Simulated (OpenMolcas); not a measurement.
# B3H3O3 (SMILES B1OBOBO1): a chain of runs

Aim: the energy (HF/ANO-RCC-MB), then the energy (CASSCF(2,2)/ANO-RCC-VDZP), then an energy scan (CASPT2(2,2)/ANO-RCC-VDZP), then an energy scan (SC-NEVPT2(2,2)/ANO-RCC-VDZP), then an energy scan (MC-PDFT[tPBE](2,2)/ANO-RCC-VDZP) of B3H3O3. 

The results are computed with OpenMolcas 26.06.

### 1 The system as given

B3H3O3: 9 atoms, total charge 0, spin state singlet. SMILES: `B1OBOBO1`. Geometry: relaxed at PBE0-D4/def2-TZVP. This is one conformer, not always the lowest.

Bond lengths: B1–O2 1.372 Å, O2–B3 1.372 Å, B3–O4 1.372 Å, O4–B5 1.372 Å, B1–O6 1.372 Å, B5–O6 1.372 Å, B1–H7 1.190 Å, B3–H8 1.190 Å, B5–H9 1.190 Å. Some angles: B1–O2–B3 120.3°, O2–B1–O6 119.7°, O2–B3–O4 119.7°, B3–O4–B5 120.3°, O4–B5–O6 119.7°, B1–O6–B5 120.3°, O2–B1–H7 120.2°, O6–B1–H7 120.2°, O2–B3–H8 120.2°, O4–B3–H8 120.2°.

### 2 A single-point energy at HF/ANO-RCC-MB (DKH2) (run 1)

Contents of mol.xyz:

```xyz
9

B      1.301600     0.115800    -0.424700
O      0.612800    -1.053500    -0.624800
B     -0.686900    -1.172700    -0.202300
O     -1.297400    -0.115400     0.423200
B     -0.614800     1.056900     0.626900
O      0.684600     1.168900     0.201600
H      2.429300     0.216200    -0.792600
H     -1.281900    -2.188700    -0.377500
H     -1.147300     1.972500     1.170100
```

Contents of step1.input:

```
&gateway
 coord=mol.xyz
 basis=ANO-RCC-MB
 group=NoSym

&seward

&scf
 prorbitals=0

&localisation
 occupied
 freeze
 pipek-mezey

&localisation
 fileorb=$Project.LocOrb
 virtual
 pipek-mezey
```

On the command line:

```
export MOLCAS_MEM=1860
pymolcas step1.input > step1.log
```

What it wrote:

```text
--- Start Module: gateway ---
[...]
--- Stop Module: gateway /rc=_RC_ALL_IS_WELL_ ---
[...]
      Basis functions           33
[...]
       Convergence after   9 Iterations
[...]
::    Total SCF energy                               -300.5409483026
[...]
      Total spin, S                                     0.0000000000
[...]
      Total electronic charge=   42.000000
      Total            charge=   -0.000000
[...]
      Dipole Moment (debye):
      Origin of the operator (angstrom)=   -0.0000    0.0000   -0.0000
                   X= -4.0239E-04               Y= -2.0650E-04               Z= -4.3900E-04           Total=  6.3030E-04
      Quadrupole Moment (debye*angstrom):
[...]
--- Start Module: localisation ---
[...]
--- Stop Module: localisation /rc=_RC_ALL_IS_WELL_ ---
--- Start Module: localisation ---
[...]
--- Stop Module: localisation /rc=_RC_ALL_IS_WELL_ ---
[...]
```

It took 7.8 s on 1 thread of Intel Xeon Platinum 8259CL at 2.50GHz (Skylake/Cascade Lake), shared host; peak memory 0.39 GiB.

### 3 A single-point energy at CASSCF(2,2)/ANO-RCC-VDZP (DKH2, RICD fitting) (run 2)

mol.xyz is that of step 2.

Contents of step2.inp:

```
* B3H3O3 CASSCF

&GATEWAY
 Coord=mol.xyz
 Basis=ANO-RCC-MB
 Group=NoSym

&SEWARD

&RASSCF
 FileOrb=$CurrDir/step1.LocOrb
 Alter=1
 1 22 31
 Spin=1
 Nactel=2 0 0
 Inactive=20
 Ras2=2
 OrbListing=Nothing
>>> COPY $Project.RunFile RUNFIL1
>>> COPY $Project.RasOrb INPORB

&GATEWAY
 Coord=mol.xyz
 Basis=ANO-RCC-VDZP
 Group=NoSym
 RICD

&SEWARD
>>> COPY $Project.RunFile RUNFIL2

&EXPBAS

&RASSCF
 FileOrb=$Project.ExpOrb
 Spin=1
 Nactel=2 0 0
 Inactive=20
 Ras2=2
 OrbListing=Nothing
 OrbAppear=Compact
```

On the command line:

```
export MOLCAS_MEM=1860
pymolcas step2.inp > step2.log
```

What it wrote:

```text
--- Start Module: gateway ---
[...]
--- Stop Module: gateway /rc=_RC_ALL_IS_WELL_ ---
[...]
      Basis functions           33
[...]
      Number of active orbitals                  2
[...]
      Spin quantum number                      0.0
[...]
      Active orbitals                            2
[...]
      Number of CSFs                             3
[...]
      Number of root(s) required                 1
[...]
      Convergence after  7 iterations
[...]
      printout of CI-coefficients larger than  0.05 for root  1
      energy=    -300.552766
      conf/sym  11     Coeff  Weight
             1  20   0.99617 0.99235
             3  02  -0.08744 0.00765
      Natural orbitals and occupation numbers for root  1
      sym 1:   1.984709   0.015291
      ************************************************************************************************************************
      *                                                    Final results                                                     *
[...]
::    RASSCF root number  1 Total energy:   -300.55276582
[...]
      Basis functions           99
[...]
--- Start Module: expbas ---
[...]
--- Stop Module: expbas /rc=_RC_ALL_IS_WELL_ ---
--- Start Module: rasscf ---
[...]
      Convergence after 13 iterations
[...]
      Natural orbitals and occupation numbers for root  1
      sym 1:   1.983892   0.016108
      ************************************************************************************************************************
      *                                                    Final results                                                     *
[...]
::    RASSCF root number  1 Total energy:   -300.99023481
[...]
      Total electronic charge=   42.000000
      Total            charge=   -0.000000
[...]
      Dipole Moment (debye):
      Origin of the operator (angstrom)=   -0.0000    0.0000   -0.0000
                   X=  2.3918E-02               Y=  1.8228E-03               Z= -8.3842E-03           Total=  2.5410E-02
      Quadrupole Moment (debye*angstrom):
[...]
--- Stop Module: rasscf /rc=_RC_ALL_IS_WELL_ ---
[...]
```

Wall time 22 s (1 thread of Intel Xeon Platinum 8259CL at 2.50GHz (Skylake/Cascade Lake), shared host); peak memory 0.39 GiB.

### 4 An energy scan at CASPT2(2,2)/ANO-RCC-VDZP (DKH2, RICD fitting, ipea shift 0.25 Eh, pt2 variant SS) (run 3)

Contents of step3.input:

```
>>> COPY $CurrDir/step2.RasOrb $Project.RasOrb
>>> ForEach K in (1, 2, 3, 4, 5, 6, 7, 8, 9)

&GATEWAY
  Coord=$CurrDir/point$K.xyz
  Basis=ANO-RCC-VDZP
  Group=NoSym
  RICD

&SEWARD

&RASSCF
  FileOrb=$Project.RasOrb
  Spin=1
  Nactel=2 0 0
  Inactive=20
  Ras2=2
  OrbListing=Nothing
  OrbAppear=Compact

&CASPT2
  Imaginary=0.2
  Frozen=6
>>> EndDo
```

On the command line:

```
export MOLCAS_MEM=1860
pymolcas step3.input > step3.log
```

What it wrote:

```text
[...]
      Basis functions           99
[...]
      Number of active orbitals                  2
[...]
      Spin quantum number                      0.0
[...]
      Active orbitals                            2
[...]
      Number of CSFs                             3
[...]
      Number of root(s) required                 1
[...]
      Convergence after  8 iterations
[...]
      Natural orbitals and occupation numbers for root  1
      sym 1:   1.988791   0.011209
      ************************************************************************************************************************
      *                                                    Final results                                                     *
[...]
::    RASSCF root number  1 Total energy:   -300.98016270
[...]
::    CASPT2 Root  1     Total energy:   -301.76402528
[...]
      Convergence after  8 iterations
[...]
      Natural orbitals and occupation numbers for root  1
      sym 1:   1.983911   0.016089
      ************************************************************************************************************************
      *                                                    Final results                                                     *
[...]
      Convergence after  9 iterations
[...]
      Natural orbitals and occupation numbers for root  1
      sym 1:   1.866365   0.133635
      ************************************************************************************************************************
      *                                                    Final results                                                     *
[...]
      Convergence after  8 iterations
[...]
      Natural orbitals and occupation numbers for root  1
      sym 1:   1.735304   0.264696
      ************************************************************************************************************************
      *                                                    Final results                                                     *
[...]
      Convergence after 10 iterations
[...]
      Natural orbitals and occupation numbers for root  1
      sym 1:   1.497108   0.502892
      ************************************************************************************************************************
      *                                                    Final results                                                     *
[...]
::    RASSCF root number  1 Total energy:   -300.83868623
[...]
::    CASPT2 Root  1     Total energy:   -301.61123178
[...]
      Convergence after 10 iterations
[...]
::    RASSCF root number  1 Total energy:   -300.82813887
[...]
::    CASPT2 Root  1     Total energy:   -301.59891028
[...]
```

It took 2.1 min on 1 thread of Intel Xeon Platinum 8259CL at 2.50GHz (Skylake/Cascade Lake), shared host; peak memory 0.085 GiB.

The scan, from its lowest point:

```
H7–B1 (Å)  energy (kJ/mol)
    1.071             23.7
    1.190              0.0
    1.309             12.6
    1.488             65.1
    1.726            155.1
    2.024            261.1
    2.381            355.5
    2.857            424.8
    3.571            457.2
```

### 5 The energy along one coordinate at SC-NEVPT2(2,2)/ANO-RCC-VDZP (DKH2, RICD fitting, pt2 variant SC-NEVPT2) (run 4)

Contents of step4.input:

```
>>> COPY $CurrDir/step2.RasOrb $Project.RasOrb
>>> ForEach K in (1, 2, 3, 4, 5, 6, 7, 8, 9)

&gateway
  coord
  $CurrDir/point$K.xyz
  basis
  ANO-RCC-VDZP
  group
  NoSym
  ricd

&seward

&rasscf
  fileorb
  $Project.RasOrb
  spin
  1
  nactel
  2 0 0
  inactive
  20
  ras2
  2
  orblisting
  Nothing
  orbappear
  Compact

&caspt2
  sc-nevpt2
  frozen
  6
>>> EndDo
```

On the command line:

```
export MOLCAS_MEM=1860
pymolcas step4.input > step4.log
```

What it wrote:

```text
[...]
      Basis functions           99
[...]
      Number of active orbitals                  2
[...]
      Spin quantum number                      0.0
[...]
      Active orbitals                            2
[...]
      Number of CSFs                             3
[...]
      Number of root(s) required                 1
[...]
      Convergence after  8 iterations
[...]
      printout of CI-coefficients larger than  0.05 for root  1
      energy=    -300.980163
      conf/sym  11     Coeff  Weight
             1  20   0.99719 0.99440
             3  02  -0.07486 0.00560
      Natural orbitals and occupation numbers for root  1
      sym 1:   1.988791   0.011209
      ************************************************************************************************************************
      *                                                    Final results                                                     *
[...]
::    RASSCF root number  1 Total energy:   -300.98016270
[...]
      E2 (Variational):          -0.7792106953
[...]
::    SC-NEVPT2 Root  1     Total energy:   -301.75936245
[...]
      Convergence after  8 iterations
[...]
      Natural orbitals and occupation numbers for root  1
      sym 1:   1.983911   0.016089
      ************************************************************************************************************************
      *                                                    Final results                                                     *
[...]
      Convergence after  9 iterations
[...]
      Natural orbitals and occupation numbers for root  1
      sym 1:   1.866365   0.133635
      ************************************************************************************************************************
      *                                                    Final results                                                     *
[...]
      Convergence after  8 iterations
[...]
      Natural orbitals and occupation numbers for root  1
      sym 1:   1.735304   0.264696
      ************************************************************************************************************************
      *                                                    Final results                                                     *
[...]
      Convergence after 10 iterations
[...]
::    RASSCF root number  1 Total energy:   -300.83868623
[...]
::    SC-NEVPT2 Root  1     Total energy:   -301.60869835
[...]
      Convergence after 10 iterations
[...]
::    RASSCF root number  1 Total energy:   -300.82813887
[...]
      E2 (Variational):          -0.7686803059
[...]
      Reference weight:           0.81550
[...]
::    SC-NEVPT2 Root  1     Total energy:   -301.59681918
[...]
```

It took 1.9 min on 1 thread of Intel Xeon Platinum 8259CL at 2.50GHz (Skylake/Cascade Lake), shared host; peak memory 0.085 GiB.

The scan, from its lowest point:

```
H7–B1 (Å)  energy (kJ/mol)
    1.071             24.5
    1.190              0.0
    1.309             11.9
    1.488             63.4
    1.726            152.4
    2.024            257.6
    2.381            351.6
    2.857            420.0
    3.571            451.2
```

### 6 The energy along one coordinate at MC-PDFT[tPBE](2,2)/ANO-RCC-VDZP (DKH2, RICD fitting) (run 5)

Contents of step5.inp:

```
* B3H3O3 MC-PDFT
>>> COPY $CurrDir/step2.RasOrb $Project.RasOrb
>>> ForEach K in (1, 2, 3, 4, 5, 6, 7, 8, 9)

&GATEWAY
 Coord = $CurrDir/point$K.xyz
 Basis = ANO-RCC-VDZP
 Group = NoSym
 RICD

&SEWARD

&RASSCF
 FileOrb = $Project.RasOrb
 Spin = 1
 Nactel = 2 0 0
 Inactive = 20
 Ras2 = 2
 OrbListing = Nothing
 OrbAppear = Compact

&MCPDFT
 KSDFT = T:PBE
>>> EndDo
```

On the command line:

```
export MOLCAS_MEM=1860
pymolcas step5.inp > step5.log
```

What it wrote:

```text
--- Start Module: gateway ---
[...]
      Basis functions           99
[...]
      Number of active orbitals                  2
[...]
      Spin quantum number                      0.0
[...]
      Active orbitals                            2
[...]
      Number of CSFs                             3
[...]
      Number of root(s) required                 1
[...]
      Convergence after  8 iterations
[...]
      printout of CI-coefficients larger than  0.05 for root  1
      energy=    -300.980163
      conf/sym  11     Coeff  Weight
             1  20   0.99719 0.99440
             3  02  -0.07486 0.00560
      Natural orbitals and occupation numbers for root  1
      sym 1:   1.988791   0.011209
      ************************************************************************************************************************
      *                                                    Final results                                                     *
[...]
::    RASSCF root number  1 Total energy:   -300.98016270
[...]
::    MCPDFT root number  1 Total energy:   -302.17307424
[...]
      Convergence after  8 iterations
[...]
      Natural orbitals and occupation numbers for root  1
      sym 1:   1.983911   0.016089
      ************************************************************************************************************************
      *                                                    Final results                                                     *
[...]
      Convergence after  9 iterations
[...]
      Natural orbitals and occupation numbers for root  1
      sym 1:   1.866365   0.133635
      ************************************************************************************************************************
      *                                                    Final results                                                     *
[...]
      Convergence after  8 iterations
[...]
      Natural orbitals and occupation numbers for root  1
      sym 1:   1.735304   0.264696
      ************************************************************************************************************************
      *                                                    Final results                                                     *
[...]
      Convergence after 10 iterations
[...]
::    RASSCF root number  1 Total energy:   -300.83868623
[...]
::    MCPDFT root number  1 Total energy:   -302.01554739
[...]
      Convergence after 10 iterations
[...]
::    RASSCF root number  1 Total energy:   -300.82813887
[...]
      Total electronic charge=   42.000000
      Total            charge=   -0.000000
[...]
::    MCPDFT root number  1 Total energy:   -302.00214113
[...]
```

It took 2.1 min on 1 thread of Intel Xeon Platinum 8259CL at 2.50GHz (Skylake/Cascade Lake), shared host; peak memory 0.085 GiB.

The scan, from its lowest point:

```
H7–B1 (Å)  energy (kJ/mol)
    1.071             24.2
    1.190              0.0
    1.309             11.4
    1.488             61.8
    1.726            150.4
    2.024            258.1
    2.381            359.2
    2.857            437.8
    3.571            473.0
```

### 7 What came out

| quantity | value |
| --- | --- |
| run 1, HF/ANO-RCC-MB: total energy | -300.54095 Eh |
| run 1, HF/ANO-RCC-MB: dipole moment | 0.00 D |
| run 1, HF/ANO-RCC-MB: HOMO energy | -14.66 eV |
| run 1, HF/ANO-RCC-MB: LUMO energy | 2.34 eV |
| run 1, HF/ANO-RCC-MB: HOMO–LUMO gap | 17.00 eV |
| run 2, CASSCF(2,2)/ANO-RCC-VDZP: total energy | -300.99023 Eh |
| run 2, CASSCF(2,2)/ANO-RCC-VDZP: dipole moment (CASSCF density) | 0.03 D |
| run 3, CASPT2(2,2)/ANO-RCC-VDZP: lowest energy of the scan | -301.77303 Eh |
| run 4, SC-NEVPT2(2,2)/ANO-RCC-VDZP: lowest energy of the scan | -301.76868 Eh |
| run 5, MC-PDFT[tPBE](2,2)/ANO-RCC-VDZP: lowest energy of the scan | -302.18231 Eh |

In words: Mulliken charges (run 1, HF/ANO-RCC-MB) run from -0.68 on O2 to +0.63 on B1.
